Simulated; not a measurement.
# Filling a jellium sphere with rs = 2.07 bohr, 37 to 42 electrons, part 2 of 2

a radial solver, non-relativistic spin-polarised Kohn-Sham, PBEsol, spherically averaged shells. Earlier steps stand in the parts before.

## Step 5: 40 electrons

Candidate: add 2p down. The run's settings:

```ini
kind = jellium
xc = PBESOL
rs = 2.07  # bohr
electrons = 40
background = 40  # e
configuration = 1s2 1p6 1d10 2s2 1f14 2p6
```

Results of the run (chosen fields of its result record, rounded):

```text
{
  "status": "converged",
  "energy_total [hartree]": -0.538021813,
  "energy_kinetic [hartree]": 8.322967,
  "energy_external [hartree]": -263.4328,
  "energy_hartree [hartree]": 128.2838,
  "energy_xc [hartree]": -9.318602,
  "energy_background [hartree]": 135.6066,
  "orbitals [level, occupation, hartree, mean radius in bohr]": [
    ["1s up", 1, -0.472134, 4.20896],
    ["1p up", 3, -0.399077, 4.9969],
    ["1d up", 5, -0.307415, 5.57922],
    ["2s up", 1, -0.264101, 4.70923],
    ["1f up", 7, -0.201884, 6.10355],
    ["2p up", 3, -0.151369, 5.77464],
    ["1s down", 1, -0.472134, 4.20896],
    ["1p down", 3, -0.399077, 4.9969],
    ["1d down", 5, -0.307415, 5.57922],
    ["2s down", 1, -0.264101, 4.70923],
    ["1f down", 7, -0.201884, 6.10355],
    ["2p down", 3, -0.151369, 5.77464]
  ],
  "r2_mean [bohr^2]": 34.42767,
  "mag [bohr magneton]": 0,
  "err": 2.7e-10,
  "spill_out [electrons]": 7.542265
}
```

Candidate: add 1g up. Changed: configuration = 1s2 1p6 1d10 2s2 1f14 2p(up 3, down 2) 1g(up 1, down 0).

Result:

```text
{
  "status": "converged",
  "energy_total [hartree]": -0.474706245,
  "energy_kinetic [hartree]": 8.434878,
  "energy_external [hartree]": -263.5119,
  "energy_hartree [hartree]": 128.3384,
  "energy_xc [hartree]": -9.342718,
  "energy_background [hartree]": 135.6066,
  "orbitals [level, occupation, hartree, mean radius in bohr]": [
    ["1s up", 1, -0.477586, 4.10072],
    ["1p up", 3, -0.400624, 4.94867],
    ["1d up", 5, -0.307185, 5.56422],
    ["2s up", 1, -0.27133, 4.74114],
    ["1f up", 7, -0.201109, 6.10622],
    ["2p up", 3, -0.156869, 5.72618],
    ["1g up", 1, -0.0865835, 6.70033],
    ["1s down", 1, -0.472168, 4.13028],
    ["1p down", 3, -0.396306, 4.95321],
    ["1d down", 5, -0.303026, 5.55071],
    ["2s down", 1, -0.264142, 4.69842],
    ["1f down", 7, -0.196424, 6.08553],
    ["2p down", 2, -0.149018, 5.75468]
  ],
  "r2_mean [bohr^2]": 34.35642,
  "mag [bohr magneton]": 2,
  "err": 5.9e-10,
  "spill_out [electrons]": 7.414799
}
```

Candidate: add 1g down. Changed: configuration = 1s2 1p6 1d10 2s2 1f14 2p(up 3, down 2) 1g(up 0, down 1).

Result:

```text
{
  "status": "converged",
  "energy_total [hartree]": -0.472673998,
  "energy_kinetic [hartree]": 8.435389,
  "energy_external [hartree]": -263.5122,
  "energy_hartree [hartree]": 128.3385,
  "energy_xc [hartree]": -9.340947,
  "energy_background [hartree]": 135.6066,
  "orbitals [level, occupation, hartree, mean radius in bohr]": [
    ["1s up", 1, -0.476693, 4.07647],
    ["1p up", 3, -0.398815, 4.92948],
    ["1d up", 5, -0.304652, 5.55024],
    ["2s up", 1, -0.269511, 4.7448],
    ["1f up", 7, -0.19805, 6.09736],
    ["2p up", 3, -0.154908, 5.72786],
    ["1s down", 1, -0.473164, 4.15433],
    ["1p down", 3, -0.398179, 4.97199],
    ["1d down", 5, -0.305601, 5.56491],
    ["2s down", 1, -0.26599, 4.69667],
    ["1f down", 7, -0.199536, 6.09534],
    ["2p down", 2, -0.151125, 5.7555],
    ["1g down", 1, -0.0845954, 6.68566]
  ],
  "r2_mean [bohr^2]": 34.35619,
  "mag [bohr magneton]": 0,
  "err": 1.2e-09,
  "spill_out [electrons]": 7.413058
}
```

The cation, at the same background. Changed: electrons = 39, configuration = 1s2 1p6 1d10 2s2 1f14 2p(up 2, down 3).

Result:

```text
{
  "status": "converged",
  "energy_total [hartree]": -0.33049093,
  "energy_kinetic [hartree]": 8.2749,
  "energy_external [hartree]": -258.6281,
  "energy_hartree [hartree]": 123.5737,
  "energy_xc [hartree]": -9.157535,
  "energy_background [hartree]": 135.6066,
  "orbitals [level, occupation, hartree, mean radius in bohr]": [
    ["1s up", 1, -0.591972, 4.17426],
    ["1p up", 3, -0.517707, 4.96489],
    ["1d up", 5, -0.424863, 5.53666],
    ["2s up", 1, -0.38188, 4.63026],
    ["1f up", 7, -0.317682, 6.03955],
    ["2p up", 2, -0.264478, 5.60186],
    ["1s down", 1, -0.596488, 4.12035],
    ["1p down", 3, -0.520248, 4.94183],
    ["1d down", 5, -0.426542, 5.53598],
    ["2s down", 1, -0.387522, 4.67577],
    ["1f down", 7, -0.319346, 6.05012],
    ["2p down", 3, -0.270582, 5.57794]
  ],
  "r2_mean [bohr^2]": 33.39766,
  "mag [bohr magneton]": -1,
  "err": 3.4e-10,
  "spill_out [electrons]": 6.635113
}
```

The anion, at the same background (1s2 1p6 1d10 2s2 1f14 2p6 1g(up 1, down 0)): an occupied level came out unbound, so its energy isn't used.

| candidate | configuration | above the lowest (eV) |
| --- | --- | --- |
| add 2p down | 1s2 1p6 1d10 2s2 1f14 2p6 | lowest |
| add 1g up | 1s2 1p6 1d10 2s2 1f14 2p(up 3, down 2) 1g(up 1, down 0) | 1.72 |
| add 1g down | 1s2 1p6 1d10 2s2 1f14 2p(up 3, down 2) 1g(up 0, down 1) | 1.78 |

Kept: 1s2 1p6 1d10 2s2 1f14 2p6.

From the same record, its empty bound levels (hartree) and its density (bohr, e/bohr³):

```text
empty: [["1g up", -0.087232], ["2d up", -0.051411], ["3s up", -0.04964], ["1g down", -0.087232], ["2d down", -0.051411], ["3s down", -0.04964]]
r: [0.2347, 0.8245, 1.414, 2.004, 2.594, 3.184, 3.773, 4.363, 4.953, 5.543, 6.132, 6.722, 7.312, 7.902, 8.491, 9.081, 9.671, 10.26, 10.85, 11.44]
n: [0.02278, 0.02451, 0.02702, 0.02874, 0.02884, 0.02779, 0.0268, 0.02654, 0.02628, 0.02443, 0.02005, 0.01399, 0.00832, 0.004428, 0.002209, 0.001059, 0.0004974, 0.000233, 0.0001092, 5.14e-05]
```

## Step 6: Electron number 41

Candidate: add 1g up. The run's settings:

```ini
kind = jellium
xc = PBESOL
rs = 2.07  # bohr
electrons = 41
background = 41  # e
configuration = 1s2 1p6 1d10 2s2 1f14 2p6 1g(up 1, down 0)
```

Results of the run (chosen fields of its result record, rounded):

```text
{
  "status": "converged",
  "energy_total [hartree]": -0.506283991,
  "energy_kinetic [hartree]": 8.603827,
  "energy_external [hartree]": -274.6362,
  "energy_hartree [hartree]": 133.7915,
  "energy_xc [hartree]": -9.569223,
  "energy_background [hartree]": 141.3039,
  "orbitals [level, occupation, hartree, mean radius in bohr]": [
    ["1s up", 1, -0.474824, 4.22775],
    ["1p up", 3, -0.402415, 5.0241],
    ["1d up", 5, -0.311745, 5.60849],
    ["2s up", 1, -0.269379, 4.72171],
    ["1f up", 7, -0.207306, 6.12973],
    ["2p up", 3, -0.156893, 5.75773],
    ["1g up", 1, -0.0935839, 6.69959],
    ["1s down", 1, -0.473762, 4.20358],
    ["1p down", 3, -0.400512, 5.00608],
    ["1d down", 5, -0.309188, 5.59561],
    ["2s down", 1, -0.267642, 4.72548],
    ["1f down", 7, -0.204273, 6.12162],
    ["2p down", 3, -0.154963, 5.75876]
  ],
  "r2_mean [bohr^2]": 34.90314,
  "mag [bohr magneton]": 1,
  "err": 7.5e-10,
  "spill_out [electrons]": 7.636153
}
```

Candidate: add 2d up. Changed: configuration = 1s2 1p6 1d10 2s2 1f14 2p6 2d(up 1, down 0).

Result:

```text
{
  "status": "converged",
  "energy_total [hartree]": -0.468143031,
  "energy_kinetic [hartree]": 8.540472,
  "energy_external [hartree]": -274.18,
  "energy_hartree [hartree]": 133.3833,
  "energy_xc [hartree]": -9.515804,
  "energy_background [hartree]": 141.3039,
  "orbitals [level, occupation, hartree, mean radius in bohr]": [
    ["1s up", 1, -0.483306, 4.25779],
    ["1p up", 3, -0.411925, 5.03233],
    ["1d up", 5, -0.321549, 5.60789],
    ["2s up", 1, -0.276458, 4.71974],
    ["1f up", 7, -0.217083, 6.12515],
    ["2p up", 3, -0.164968, 5.7697],
    ["2d up", 1, -0.0645225, 7.44384],
    ["1s down", 1, -0.481248, 4.26606],
    ["1p down", 3, -0.410161, 5.04195],
    ["1d down", 5, -0.320138, 5.60797],
    ["2s down", 1, -0.275143, 4.67484],
    ["1f down", 7, -0.215668, 6.11299],
    ["2p down", 3, -0.161423, 5.72441]
  ],
  "r2_mean [bohr^2]": 35.30796,
  "mag [bohr magneton]": 1,
  "err": 9.5e-10,
  "spill_out [electrons]": 7.868184
}
```

The cation, at the same background. Changed: electrons = 40, configuration = 1s2 1p6 1d10 2s2 1f14 2p6.

Result:

```text
{
  "status": "converged",
  "energy_total [hartree]": -0.355271092,
  "energy_kinetic [hartree]": 8.447268,
  "energy_external [hartree]": -269.6621,
  "energy_hartree [hartree]": 128.9394,
  "energy_xc [hartree]": -9.383733,
  "energy_background [hartree]": 141.3039,
  "orbitals [level, occupation, hartree, mean radius in bohr]": [
    ["1s up", 1, -0.592897, 4.24917],
    ["1p up", 3, -0.521237, 5.01837],
    ["1d up", 5, -0.430363, 5.58212],
    ["2s up", 1, -0.384538, 4.65777],
    ["1f up", 7, -0.324911, 6.07732],
    ["2p up", 3, -0.269789, 5.61331],
    ["1s down", 1, -0.592897, 4.24917],
    ["1p down", 3, -0.521237, 5.01837],
    ["1d down", 5, -0.430363, 5.58212],
    ["2s down", 1, -0.384538, 4.65777],
    ["1f down", 7, -0.324911, 6.07732],
    ["2p down", 3, -0.269789, 5.61331]
  ],
  "r2_mean [bohr^2]": 33.95841,
  "mag [bohr magneton]": 0,
  "err": 1.7e-09,
  "spill_out [electrons]": 6.863208
}
```

The anion, at the same background (1s2 1p6 1d10 2s2 1f14 2p6 1g(up 2, down 0)): an occupied level came out unbound, so its energy isn't used.

| candidate | configuration | above the lowest (eV) |
| --- | --- | --- |
| add 1g up | 1s2 1p6 1d10 2s2 1f14 2p6 1g(up 1, down 0) | lowest |
| add 2d up | 1s2 1p6 1d10 2s2 1f14 2p6 2d(up 1, down 0) | 1.04 |

Lowest: 1s2 1p6 1d10 2s2 1f14 2p6 1g(up 1, down 0).

## Step 7: 42 electrons

Candidate: add 1g up. The run's settings:

```ini
kind = jellium
xc = PBESOL
rs = 2.07  # bohr
electrons = 42
background = 42  # e
configuration = 1s2 1p6 1d10 2s2 1f14 2p6 1g(up 2, down 0)
```

Results of the run (chosen fields of its result record, rounded):

```text
{
  "status": "converged",
  "energy_total [hartree]": -0.481784187,
  "energy_kinetic [hartree]": 8.881013,
  "energy_external [hartree]": -286.0355,
  "energy_hartree [hartree]": 139.4009,
  "energy_xc [hartree]": -9.822631,
  "energy_background [hartree]": 147.0945,
  "orbitals [level, occupation, hartree, mean radius in bohr]": [
    ["1s up", 1, -0.47726, 4.24509],
    ["1p up", 3, -0.405444, 5.05033],
    ["1d up", 5, -0.315715, 5.63715],
    ["2s up", 1, -0.274336, 4.73494],
    ["1f up", 7, -0.212329, 6.15583],
    ["2p up", 3, -0.162117, 5.74351],
    ["1g up", 2, -0.09953, 6.71375],
    ["1s down", 1, -0.475173, 4.19712],
    ["1p down", 3, -0.401696, 5.01478],
    ["1d down", 5, -0.31069, 5.61208],
    ["2s down", 1, -0.270936, 4.74366],
    ["1f down", 7, -0.20639, 6.14038],
    ["2p down", 3, -0.158388, 5.74644]
  ],
  "r2_mean [bohr^2]": 35.37061,
  "mag [bohr magneton]": 2,
  "err": 7e-10,
  "spill_out [electrons]": 7.724075
}
```

Candidate: add 1g down. Changed: configuration = 1s2 1p6 1d10 2s2 1f14 2p6 1g(up 1, down 1).

Result:

```text
{
  "status": "converged",
  "energy_total [hartree]": -0.478552284,
  "energy_kinetic [hartree]": 8.880216,
  "energy_external [hartree]": -286.0315,
  "energy_hartree [hartree]": 139.3971,
  "energy_xc [hartree]": -9.818862,
  "energy_background [hartree]": 147.0945,
  "orbitals [level, occupation, hartree, mean radius in bohr]": [
    ["1s up", 1, -0.476328, 4.22104],
    ["1p up", 3, -0.403685, 5.03276],
    ["1d up", 5, -0.313328, 5.62491],
    ["2s up", 1, -0.27279, 4.73957],
    ["1f up", 7, -0.209497, 6.14841],
    ["2p up", 3, -0.160407, 5.74494],
    ["1g up", 1, -0.0964442, 6.71307],
    ["1s down", 1, -0.476328, 4.22104],
    ["1p down", 3, -0.403685, 5.03276],
    ["1d down", 5, -0.313328, 5.62491],
    ["2s down", 1, -0.27279, 4.73957],
    ["1f down", 7, -0.209497, 6.14841],
    ["2p down", 3, -0.160407, 5.74494],
    ["1g down", 1, -0.0964442, 6.71307]
  ],
  "r2_mean [bohr^2]": 35.37345,
  "mag [bohr magneton]": 0,
  "err": 3.2e-10,
  "spill_out [electrons]": 7.725381
}
```

Candidate: add 2d up. Changed: configuration = 1s2 1p6 1d10 2s2 1f14 2p6 1g(up 1, down 0) 2d(up 1, down 0).

Result:

```text
{
  "status": "converged",
  "energy_total [hartree]": -0.441992993,
  "energy_kinetic [hartree]": 8.82164,
  "energy_external [hartree]": -285.5985,
  "energy_hartree [hartree]": 139.0105,
  "energy_xc [hartree]": -9.770061,
  "energy_background [hartree]": 147.0945,
  "orbitals [level, occupation, hartree, mean radius in bohr]": [
    ["1s up", 1, -0.485062, 4.27685],
    ["1p up", 3, -0.414316, 5.05969],
    ["1d up", 5, -0.324916, 5.63737],
    ["2s up", 1, -0.280793, 4.73235],
    ["1f up", 7, -0.221534, 6.15182],
    ["2p up", 3, -0.169568, 5.75499],
    ["1g up", 1, -0.108576, 6.70521],
    ["2d up", 1, -0.0682473, 7.35694],
    ["1s down", 1, -0.481794, 4.26178],
    ["1p down", 3, -0.410556, 5.05287],
    ["1d down", 5, -0.320921, 5.62627],
    ["2s down", 1, -0.277789, 4.69309],
    ["1f down", 7, -0.217128, 6.13359],
    ["2p down", 3, -0.164218, 5.71451]
  ],
  "r2_mean [bohr^2]": 35.73856,
  "mag [bohr magneton]": 2,
  "err": 4.8e-10,
  "spill_out [electrons]": 7.955172
}
```

Candidate: move 1g up to 1g down: the same state as a run above.

The cation, at the same background. Changed: electrons = 41, configuration = 1s2 1p6 1d10 2s2 1f14 2p6 1g(up 1, down 0).

Result:

```text
{
  "status": "converged",
  "energy_total [hartree]": -0.324950814,
  "energy_kinetic [hartree]": 8.728341,
  "energy_external [hartree]": -280.9642,
  "energy_hartree [hartree]": 134.4509,
  "energy_xc [hartree]": -9.634503,
  "energy_background [hartree]": 147.0945,
  "orbitals [level, occupation, hartree, mean radius in bohr]": [
    ["1s up", 1, -0.594901, 4.26629],
    ["1p up", 3, -0.523813, 5.04495],
    ["1d up", 5, -0.433896, 5.61163],
    ["2s up", 1, -0.389217, 4.67278],
    ["1f up", 7, -0.329548, 6.10535],
    ["2p up", 3, -0.274839, 5.60678],
    ["1g up", 1, -0.214754, 6.6119],
    ["1s down", 1, -0.593745, 4.24157],
    ["1p down", 3, -0.521816, 5.02707],
    ["1d down", 5, -0.431256, 5.5992],
    ["2s down", 1, -0.387479, 4.67801],
    ["1f down", 7, -0.326447, 6.0977],
    ["2p down", 3, -0.272935, 5.60858]
  ],
  "r2_mean [bohr^2]": 34.44566,
  "mag [bohr magneton]": 1,
  "err": 1.6e-09,
  "spill_out [electrons]": 6.953554
}
```

The anion, at the same background (1s2 1p6 1d10 2s2 1f14 2p6 1g(up 3, down 0)): an occupied level came out unbound, so its energy isn't used.

| candidate | configuration | above the lowest (eV) |
| --- | --- | --- |
| add 1g up | 1s2 1p6 1d10 2s2 1f14 2p6 1g(up 2, down 0) | lowest |
| add 1g down | 1s2 1p6 1d10 2s2 1f14 2p6 1g(up 1, down 1) | 0.0879 |
| add 2d up | 1s2 1p6 1d10 2s2 1f14 2p6 1g(up 1, down 0) 2d(up 1, down 0) | 1.08 |
| move 1g up to 1g down | 1s2 1p6 1d10 2s2 1f14 2p6 1g(up 1, down 1) | 0.0879 |

Lowest: 1s2 1p6 1d10 2s2 1f14 2p6 1g(up 2, down 0).

## Step 8: Collected

| N | configuration | unpaired | E/N (eV) | ionisation (eV) | affinity (eV) | second difference (eV) | spill-out (e) |
| --- | --- | --- | --- | --- | --- | --- | --- |
| 37 | 1s2 1p6 1d10 2s2 1f14 2p(up 3, down 0) | 3 | -0.345 | 5.64 | 2.05 | 0.414 | 6.84 |
| 38 | 1s2 1p6 1d10 2s2 1f14 2p(up 3, down 1) | 2 | -0.349 | 5.28 | 2.27 | -0.121 | 7.08 |
| 39 | 1s2 1p6 1d10 2s2 1f14 2p(up 3, down 2) | 1 | -0.357 | 5.48 | 2.47 | -0.104 | 7.31 |
| 40 | 1s2 1p6 1d10 2s2 1f14 2p6 | 0 | -0.366 | 5.65 | - | 1.596 | 7.54 |
| 41 | 1s2 1p6 1d10 2s2 1f14 2p6 1g(up 1, down 0) | 1 | -0.336 | 4.11 | - | -0.197 | 7.64 |
| 42 | 1s2 1p6 1d10 2s2 1f14 2p6 1g(up 2, down 0) | 2 | -0.312 | 4.27 | - | - | 7.72 |

The second difference is E(N+1) + E(N-1) - 2E(N) of neutral clusters.

Density of N = 42:

r (bohr), 1000 × density and a bar:
```
     0.24      22.63 ########################
     1.14      25.70 ###########################
     2.03      28.64 ##############################
     2.93      28.07 #############################
     3.83      26.46 ############################
     4.72      26.53 ############################
     5.62      24.90 ##########################
     6.51      17.58 ##################
     7.41       8.50 #########
     8.31       3.15 ###
     9.21       1.03 #
    10.10       0.32 
    11.00       0.10 
    11.89       0.03
```

## Step 9: Outcome

This closing draws on all 2 parts.

| quantity | value |
| --- | --- |
| closed shells at N | 40 |
| largest second difference | 1.60 eV at N = 40 (of N = 37 to 41) |
| most unpaired electrons | 3 at N = 37 |
| ionisation energies | 4.11 to 5.65 eV |
| configuration at N = 42 | 1s2 1p6 1d10 2s2 1f14 2p6 1g(up 2, down 0) |

Shells close at N = 40, and the second difference peaks there. The largest moment in range is 3, first at N = 37: exchange favours parallel spins in open shells. The anion gave no bound, converged state at N = 40, 41 and 42; semilocal functionals bind extra electrons too weakly, through self-interaction. The ions keep the filling of the neutral cluster, less or plus one electron, without a search of their own. Spherical averaging forbids deformation, and the greedy search can miss a lower configuration.
